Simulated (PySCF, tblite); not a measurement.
# C3H6FO4S−, an ion with solvent molecules: infrared bands, interaction energy, NMR shifts and core binding energies

Wanted: the infrared bands, interaction energy, NMR shifts and core binding energies for `O=S(=O)([O-])F` with `CC(C)=O`.

Computed with tblite 0.8.0 and PySCF 2.14.0; each step states its level. No surroundings beyond the atoms listed, unless a continuum is named. Atoms count from 0, parts from 1.

## Step 1: The system as given

15 atoms, charge -1, multiplicity 1; geometry: rigid parts in contact. Parts: 1 = atoms 0–4, `O=S(=O)([O-])F`, charge -1; 2 = atoms 5–14, `CC(C)=O`, charge 0.

## Step 2: Search for minima with GFN2-xTB

The job: settings as JSON, then the geometry in Å.

```
{"job": {"kind": "dock", "xc": "GFN2-xTB", "basis": "xTB"}, "charge": -1, "multiplicity": 1, "parts": [{"atoms": "0-4", "charge": -1, "multiplicity": 1}, {"atoms": "5-14", "charge": 0, "multiplicity": 1}]}
O      1.352084     0.489631    -0.374944
S      0.103160    -0.125997     0.006626
O     -0.004528    -0.526502     1.389546
O     -0.471909    -1.033501    -0.957804
F     -0.978807     1.196370    -0.063424
C      1.481995    -2.311484     3.336160
C      1.243491    -3.070217     2.053690
C      1.997643    -2.530657     0.863447
O      0.514338    -4.025284     1.986273
H      0.966748    -1.353857     3.279415
H      2.542635    -2.118273     3.474842
H      1.090019    -2.869392     4.182256
H      1.903441    -1.449292     0.808556
H      1.631830    -2.983929    -0.053905
H      3.052812    -2.773000     0.978668
```

Method: GFN2-xTB search for minima from random contacts, gas phase.

Command:

```sh
> OMP_NUM_THREADS=1 python cluster_run.py task.json out
```

One launch serves the whole session: the jobs run in the order shown.

The program printed:

```text
step      E/eV     max force
  0    -925.92184    0.621
  1    -925.92867    0.527
  2    -925.93571    0.256
  3    -925.94150    0.233
  4    -925.94397    0.297
  5    -925.94753    0.226
  6    -925.95317    0.205
  7    -925.95665    0.197
  8    -925.96232    0.276
  9    -925.96856    0.308
 10    -925.97611    0.256
 11    -925.98337    0.233
 12    -925.99015    0.218
 13    -925.99661    0.270
 14    -926.00353    0.293
 15    -926.01024    0.220
 16    -926.01598    0.192
 17    -926.02103    0.183
 18    -926.02570    0.251
 19    -926.02997    0.205
 20    -926.03278    0.121
 21    -926.03499    0.150
 22    -926.03700    0.119
 23    -926.04041    0.111
 24    -926.04205    0.112
 25    -926.04432    0.106
 26    -926.04615    0.114
 27    -926.04858    0.130
 28    -926.05133    0.161
 29    -926.05473    0.183
 30    -926.05827    0.146
 31    -926.06154    0.139
 32    -926.06431    0.135
 33    -926.06708    0.143
 34    -926.07031    0.164
 35    -926.07394    0.175
 36    -926.07740    0.146
 37    -926.08007    0.111
 38    -926.08183    0.105
 39    -926.08291    0.143
 40    -926.08387    0.071
 41    -926.08467    0.074
 42    -926.08537    0.067
 43    -926.08624    0.064
 44    -926.08736    0.079
 45    -926.08866    0.097
 46    -926.09017    0.099
 47    -926.09205    0.111
 48    -926.09442    0.137
 49    -926.09705    0.150
 50    -926.09946    0.139
 51    -926.10125    0.137
 52    -926.10271    0.106
 53    -926.10450    0.110
 54    -926.10732    0.189
 55    -926.11006    0.192
 56    -926.11221    0.175
 57    -926.11436    0.153
 58    -926.11711    0.167
 59    -926.12023    0.345
 60    -926.12500    0.401
 61    -926.12922    0.248
 62    -926.13242    0.157
 63    -926.13378    0.090
 64    -926.13518    0.109
 65    -926.13590    0.108
 66    -926.13649    0.108
 67    -926.13700    0.076
 68    -926.13751    0.098
 69    -926.13824    0.114
 70    -926.13928    0.128
 71    -926.14070    0.123
 72    -926.14250    0.108
 73    -926.14440    0.098
 74    -926.14600    0.165
 75    -926.14392    0.329
 76    -926.14833    0.126
 77    -926.14939    0.065
 78    -926.14881    0.317
 79    -926.15128    0.038
 80    -926.15168    0.036
 81    -926.15201    0.095
 82    -926.15230    0.061
 83    -926.15264    0.037
 84    -926.15319    0.055
 85    -926.15346    0.037
 86    -926.15367    0.036
 87    -926.15423    0.067
 88    -926.15482    0.101
 89    -926.15535    0.097
 90    -926.15598    0.060
 91    -926.15674    0.067
 92    -926.15764    0.081
 93    -926.15870    0.081
 94    -926.15955    0.086
 95    -926.16043    0.104
 96    -926.16104    0.073
 97    -926.16168    0.030
 98    -926.16188    0.030
 99    -926.16204    0.025
100    -926.16209    0.014

distinct minima (kcal/mol above the lowest): 0.00 0.19 0.98 1.26
binding energy -14.512 kcal/mol
```

Step by step:

```csv
step,energy from step 0 (eV),largest force (eV/Å)
0,0.0000,0.6200
4,-0.0221,0.2966
8,-0.0405,0.2762
12,-0.0683,0.2181
16,-0.0941,0.1918
20,-0.1109,0.1214
24,-0.1202,0.1123
28,-0.1295,0.1607
32,-0.1425,0.1345
36,-0.1556,0.1457
40,-0.1620,0.0713
44,-0.1655,0.0794
48,-0.1726,0.1374
52,-0.1809,0.1069
56,-0.1904,0.1751
60,-0.2032,0.4019
64,-0.2133,0.1085
68,-0.2157,0.0978
72,-0.2207,0.1081
76,-0.2265,0.1260
80,-0.2298,0.0361
84,-0.2314,0.0553
88,-0.2330,0.1004
92,-0.2358,0.0804
96,-0.2392,0.0731
100,-0.2403,0.0140
```

Close pairs (by a distance rule), those that changed most:

```csv
bond,before (Å),after (Å),change (Å)
S1–F4,1.710,1.691,-0.019
C6–C7,1.509,1.496,-0.013
C6–O8,1.203,1.214,+0.011
C5–C6,1.509,1.501,-0.008
C7–H12,1.087,1.091,+0.004
S1–O3,1.444,1.440,-0.003
O0–S1,1.444,1.442,-0.002
C5–H9,1.089,1.091,+0.002
```

Contacts between the parts in the structure taken on (a selection, picked against the atoms' radii; other short pairs can be missing):

```csv
atoms,distance (Å),kind (by distance and angle),angle (°)
H9···O2,2.02,weak hydrogen bond,158
H14···O0,2.21,weak hydrogen bond,134
H12···O3,2.25,weak hydrogen bond,132
```

Minima and a leading contact of each: 0.00 kcal/mol, H9···O2 2.02 Å (weak hydrogen bond); 0.19 kcal/mol, H9···O2 1.98 Å (weak hydrogen bond); 0.98 kcal/mol, H12···O0 1.95 Å (weak hydrogen bond); 1.26 kcal/mol, H9···O2 1.98 Å (weak hydrogen bond).

## Step 3: Infrared spectrum: GFN2-xTB

The job: settings as JSON, then the geometry in Å.

```
{"job": {"kind": "ir", "xc": "GFN2-xTB", "basis": "xTB"}, "charge": -1, "multiplicity": 1, "parts": [{"atoms": "0-4", "charge": -1, "multiplicity": 1}, {"atoms": "5-14", "charge": 0, "multiplicity": 1}]}
O      1.761714     0.283581     0.303778
S      0.342537     0.033462     0.262007
O     -0.278491    -0.251898     1.534883
O     -0.140271    -0.739190    -0.853563
F     -0.274449     1.570064    -0.081524
C      1.394321    -2.227546     3.169772
C      1.542637    -3.287059     2.116490
C      1.599939    -2.748942     0.721849
O      1.600294    -4.471703     2.377685
H      0.680298    -1.478530     2.824323
H      2.350931    -1.724050     3.299051
H      1.087456    -2.661729     4.118823
H      0.598201    -2.432363     0.426991
H      1.955642    -3.502647     0.021878
H      2.204195    -1.846835     0.666957
```

Level: GFN2-xTB harmonic vibrations, gas phase.

The program printed:

```text
mode    cm-1     km/mol
  1     -12.9      0.96
  2      42.8      7.72
  3      61.1      3.21
  4      92.4      1.92
  5     130.8      4.49
  6     134.5     10.87
  7     212.4      2.30
  8     224.2      1.17
  9     343.7      3.36
 10     347.6      2.08
 11     398.3      6.53
 12     462.5     83.64
 13     498.6      5.70
 14     502.1     99.14
 15     505.2    106.57
 16     521.6     23.42
 17     638.5    607.92
 18     851.9      0.62
 19     879.3      2.06
 20     950.4      3.11
 21     994.3    117.33
 22    1050.5     43.43
 23    1078.8      1.57
 24    1202.4    208.30
 25    1220.6    406.63
 26    1226.9    644.30
 27    1370.4    115.04
 28    1377.2     77.04
 29    1434.3     10.20
 30    1439.7      5.53
 31    1449.0     72.09
 32    1457.7     27.34
 33    1742.4    413.39
 34    2992.9     48.06
 35    2999.7     63.94
 36    3018.7     14.76
 37    3027.3     34.52
 38    3036.8     34.13
 39    3050.0     11.77
```

The strongest bands and the atoms that carry them:

```csv
cm⁻¹,km/mol,atoms
638,607.9,"S1 52 %, F4 37 %"
994,117.3,"O2 32 %, O0 31 %, O3 30 %"
1202,208.3,"S1 31 %, O2 25 %, C6 18 %"
1221,406.6,"S1 30 %, O0 24 %, C6 20 %"
1227,644.3,"S1 28 %, C6 23 %, O3 23 %"
1742,413.4,"C6 63 %, O8 35 %"
```

Strongest bands of the parts alone (cm⁻¹, km/mol): part 1: 626 (513), 1216 (616), 1216 (616); part 2: 1198 (172), 1366 (44), 1784 (342).

On forming the cluster at 298.15 K and 1 atm (harmonic, kcal/mol): zero-point energy +0.93, all enthalpy terms beyond the electronic energy +0.60, −TΔS +11.75. 1 imaginary mode is left out of these sums, so they are rough.

## Step 4: Counterpoise and decomposition: PBE0-D3(BJ)/def2-SVPD

Same as in step 3 but for these lines:

```diff
@@ -1,2 +1,2 @@
-{"job": {"kind": "ir", "xc": "GFN2-xTB", "basis": "xTB"}, "charge": -1, "multiplicity": 1, "parts": [{"atoms": "0-4", "charge": -1, "multiplicity": 1}, {"atoms": "5-14", "charge": 0, "multiplicity": 1}]}
+{"job": {"kind": "inter", "xc": "PBE0", "basis": "def2-SVPD", "disp": "d3bj", "pairs": false}, "charge": -1, "multiplicity": 1, "parts": [{"atoms": "0-4", "charge": -1, "multiplicity": 1}, {"atoms": "5-14", "charge": 0, "multiplicity": 1}]}
 O      1.761714     0.283581     0.303778
```

Level: PBE0-D3(BJ)/def2-SVPD interaction energy, counterpoise and uncorrected, gas phase.

The program printed:

```text
part 1, own basis, geometry of the cluster
coarse grid: 5968 points
cycle   1  E = -722.5747302375  dE =  1.405e+00  |g| = 1.226e+00  |ddm| = 3.020e+00
cycle   2  E = -722.1811738501  dE =  3.936e-01  |g| = 1.924e+00  |ddm| = 2.568e+00
cycle   3  E = -722.8426438313  dE = -6.615e-01  |g| = 1.493e-01  |ddm| = 1.657e+00
cycle   4  E = -722.8459298222  dE = -3.286e-03  |g| = 6.607e-02  |ddm| = 1.488e-01
cycle   5  E = -722.8465991257  dE = -6.693e-04  |g| = 1.515e-02  |ddm| = 4.693e-02
cycle   6  E = -722.8466476716  dE = -4.855e-05  |g| = 1.446e-03  |ddm| = 1.421e-02
cycle   7  E = -722.8466478489  dE = -1.773e-07  |g| = 1.093e-03  |ddm| = 1.714e-03
final grid: 56976 points
cycle   8  E = -722.9407398048  dE = -1.257e-05  |g| = 7.037e-03  |ddm| = 2.796e-02
cycle   9  E = -722.9407301329  dE =  9.672e-06  |g| = 1.021e-02  |ddm| = 1.251e-02
cycle  10  E = -722.9407487738  dE = -1.864e-05  |g| = 1.645e-03  |ddm| = 7.963e-03
cycle  11  E = -722.9407492747  dE = -5.009e-07  |g| = 2.221e-04  |ddm| = 1.394e-03
cycle  12  E = -722.9407492803  dE = -5.618e-09  |g| = 1.313e-04  |ddm| = 2.760e-04
cycle  13  E = -722.9407492835  dE = -3.215e-09  |g| = 2.552e-05  |ddm| = 1.091e-04
cycle  14  E = -722.9407492836  dE = -9.049e-11  |g| = 1.266e-05  |ddm| = 2.614e-05
converged SCF energy = -722.9407492836

part 2, own basis, geometry of the cluster
coarse grid: 8064 points
cycle   1  E = -192.6447545104  dE =  3.905e-01  |g| = 7.479e-01  |ddm| = 3.799e+00
cycle   2  E = -192.2727209104  dE =  3.720e-01  |g| = 1.558e+00  |ddm| = 2.078e+00
cycle   3  E = -192.7597208518  dE = -4.870e-01  |g| = 1.481e-01  |ddm| = 1.525e+00
cycle   4  E = -192.7647481086  dE = -5.027e-03  |g| = 4.447e-02  |ddm| = 2.082e-01
cycle   5  E = -192.7652148566  dE = -4.667e-04  |g| = 4.632e-03  |ddm| = 5.216e-02
cycle   6  E = -192.7652186645  dE = -3.808e-06  |g| = 1.409e-03  |ddm| = 6.649e-03
final grid: 77064 points
cycle   7  E = -192.7984984336  dE = -4.445e-06  |g| = 1.260e-02  |ddm| = 7.214e-02
cycle   8  E = -192.7984067965  dE =  9.164e-05  |g| = 2.505e-02  |ddm| = 3.123e-02
cycle   9  E = -192.7985300040  dE = -1.232e-04  |g| = 1.766e-03  |ddm| = 2.057e-02
cycle  10  E = -192.7985307021  dE = -6.981e-07  |g| = 1.047e-04  |ddm| = 1.882e-03
cycle  11  E = -192.7985307049  dE = -2.778e-09  |g| = 2.959e-05  |ddm| = 3.099e-04
cycle  12  E = -192.7985307051  dE = -2.354e-10  |g| = 7.055e-06  |ddm| = 7.168e-05
converged SCF energy = -192.7985307051

part 1, own basis, relaxed alone
coarse grid: 5968 points
cycle   1  E = -722.5747829830  dE =  1.377e+00  |g| = 1.226e+00  |ddm| = 3.012e+00
cycle   2  E = -722.1764245459  dE =  3.984e-01  |g| = 1.932e+00  |ddm| = 2.564e+00
cycle   3  E = -722.8431097094  dE = -6.667e-01  |g| = 1.461e-01  |ddm| = 1.656e+00
cycle   4  E = -722.8461981911  dE = -3.088e-03  |g| = 6.843e-02  |ddm| = 1.488e-01
cycle   5  E = -722.8469216744  dE = -7.235e-04  |g| = 1.558e-02  |ddm| = 4.863e-02
cycle   6  E = -722.8469729788  dE = -5.130e-05  |g| = 1.262e-03  |ddm| = 1.446e-02
cycle   7  E = -722.8469732860  dE = -3.073e-07  |g| = 1.480e-04  |ddm| = 1.143e-03
final grid: 56976 points
cycle   8  E = -722.9407964373  dE = -1.323e-05  |g| = 6.629e-03  |ddm| = 2.750e-02
cycle   9  E = -722.9407894144  dE =  7.023e-06  |g| = 9.187e-03  |ddm| = 1.151e-02
cycle  10  E = -722.9408044220  dE = -1.501e-05  |g| = 1.590e-03  |ddm| = 7.189e-03
cycle  11  E = -722.9408048844  dE = -4.624e-07  |g| = 1.798e-04  |ddm| = 1.353e-03
cycle  12  E = -722.9408048878  dE = -3.367e-09  |g| = 1.039e-04  |ddm| = 2.005e-04
cycle  13  E = -722.9408048898  dE = -1.952e-09  |g| = 1.106e-05  |ddm| = 8.138e-05
cycle  14  E = -722.9408048898  dE = -2.501e-12  |g| = 1.200e-05  |ddm| = 1.775e-05
converged SCF energy = -722.9408048898

part 2, own basis, relaxed alone
coarse grid: 8064 points
cycle   1  E = -192.6465014571  dE =  3.899e-01  |g| = 7.443e-01  |ddm| = 3.774e+00
cycle   2  E = -192.2981863089  dE =  3.483e-01  |g| = 1.524e+00  |ddm| = 2.005e+00
cycle   3  E = -192.7596992417  dE = -4.615e-01  |g| = 1.454e-01  |ddm| = 1.445e+00
cycle   4  E = -192.7645588871  dE = -4.860e-03  |g| = 4.268e-02  |ddm| = 2.035e-01
cycle   5  E = -192.7649882784  dE = -4.294e-04  |g| = 4.492e-03  |ddm| = 5.045e-02
cycle   6  E = -192.7649917850  dE = -3.507e-06  |g| = 1.547e-03  |ddm| = 6.599e-03
final grid: 77064 points
cycle   7  E = -192.7989075447  dE = -4.464e-06  |g| = 1.184e-02  |ddm| = 6.274e-02
cycle   8  E = -192.7988304527  dE =  7.709e-05  |g| = 2.315e-02  |ddm| = 2.889e-02
cycle   9  E = -192.7989353769  dE = -1.049e-04  |g| = 1.670e-03  |ddm| = 1.892e-02
cycle  10  E = -192.7989359971  dE = -6.202e-07  |g| = 9.641e-05  |ddm| = 1.779e-03
cycle  11  E = -192.7989359995  dE = -2.393e-09  |g| = 3.010e-05  |ddm| = 2.897e-04
cycle  12  E = -192.7989359997  dE = -2.432e-10  |g| = 8.034e-06  |ddm| = 6.809e-05
converged SCF energy = -192.7989359997

cluster
final grid: 134040 points
cycle   1  E = -915.7472893754  dE = -1.373e-02  |g| = 9.127e-02  |ddm| = 2.446e+00
cycle   2  E = -915.7437980466  dE =  3.491e-03  |g| = 1.659e-01  |ddm| = 4.130e-01
cycle   3  E = -915.7492255460  dE = -5.427e-03  |g| = 2.064e-02  |ddm| = 1.875e-01
cycle   4  E = -915.7493094146  dE = -8.387e-05  |g| = 4.402e-03  |ddm| = 3.233e-02
cycle   5  E = -915.7493127341  dE = -3.320e-06  |g| = 1.614e-03  |ddm| = 6.487e-03
cycle   6  E = -915.7493131792  dE = -4.451e-07  |g| = 5.518e-04  |ddm| = 2.631e-03
cycle   7  E = -915.7493132333  dE = -5.409e-08  |g| = 1.929e-04  |ddm| = 8.018e-04
cycle   8  E = -915.7493132400  dE = -6.677e-09  |g| = 5.014e-05  |ddm| = 2.268e-04
cycle   9  E = -915.7493132404  dE = -4.784e-10  |g| = 1.549e-05  |ddm| = 8.458e-05
converged SCF energy = -915.7493132404

part 1 in the basis of the cluster
final grid: 134040 points
cycle   1  E = -722.9426661143  dE = -1.917e-03  |g| = 2.836e-03  |ddm| = 1.612e+00
cycle   2  E = -722.9426682982  dE = -2.184e-06  |g| = 2.057e-03  |ddm| = 6.096e-02
cycle   3  E = -722.9426689273  dE = -6.291e-07  |g| = 1.059e-03  |ddm| = 4.367e-03
cycle   4  E = -722.9426691161  dE = -1.888e-07  |g| = 2.961e-04  |ddm| = 1.454e-03
cycle   5  E = -722.9426691311  dE = -1.507e-08  |g| = 8.445e-05  |ddm| = 3.498e-04
cycle   6  E = -722.9426691323  dE = -1.207e-09  |g| = 1.655e-05  |ddm| = 8.410e-05
cycle   7  E = -722.9426691324  dE = -4.025e-11  |g| = 5.779e-06  |ddm| = 2.240e-05
converged SCF energy = -722.9426691324

part 2 in the basis of the cluster
final grid: 134040 points
cycle   1  E = -192.7993744724  dE = -8.499e-04  |g| = 1.877e-03  |ddm| = 1.597e+00
cycle   2  E = -192.7993756742  dE = -1.202e-06  |g| = 1.027e-03  |ddm| = 6.393e-02
cycle   3  E = -192.7993755725  dE =  1.017e-07  |g| = 1.279e-03  |ddm| = 3.709e-03
cycle   4  E = -192.7993758894  dE = -3.169e-07  |g| = 9.589e-05  |ddm| = 1.342e-03
cycle   5  E = -192.7993758915  dE = -2.128e-09  |g| = 1.202e-05  |ddm| = 1.526e-04
cycle   6  E = -192.7993758916  dE = -3.638e-11  |g| = 3.210e-06  |ddm| = 3.325e-05
converged SCF energy = -192.7993758916

Interaction energy (kcal/mol)
  counterpoise       -7.367
  uncorrected        -9.106
  dispersion part    -2.806
  deformation         0.279
  binding            -7.088

Decomposition of the uncorrected value (kcal/mol)
  electrostatic     -20.390
  Pauli              23.978
  orbital            -9.888
  dispersion         -2.806

Charge of each part in the cluster: -0.949 -0.051
```

Run time: 1.7 min. Hardware: 1 thread of Arm Neoverse N1, shared host; peak memory 0.67 GiB.

Contacts at this geometry (a selection, picked against the atoms' radii; other short pairs can be missing):

```csv
atoms,distance (Å),kind (by distance and angle),angle (°)
H9···O2,2.02,weak hydrogen bond,158
H14···O0,2.21,weak hydrogen bond,134
H12···O3,2.25,weak hydrogen bond,132
```

The decomposition goes in steps from the parts' own densities: electrostatics between them unchanged, then the rise on making their orbitals orthogonal (called Pauli here; it holds the exchange-correlation between the parts too, so it can be small or negative at long range), then orbital relaxation, then the dispersion term. Charges of the parts share the cluster's density out in proportion to the parts' own densities.

The SCF energies in the log hold no dispersion term; the tabulated energies do.

The parts:

```csv
part,SMILES,deformation (kcal/mol),HOMO alone (eV),charge in the cluster (e)
1,O=S(=O)([O-])F,0.03,-3.07,-0.949
2,CC(C)=O,0.25,-7.31,-0.051
```

(Continued in part 2 of 4.)
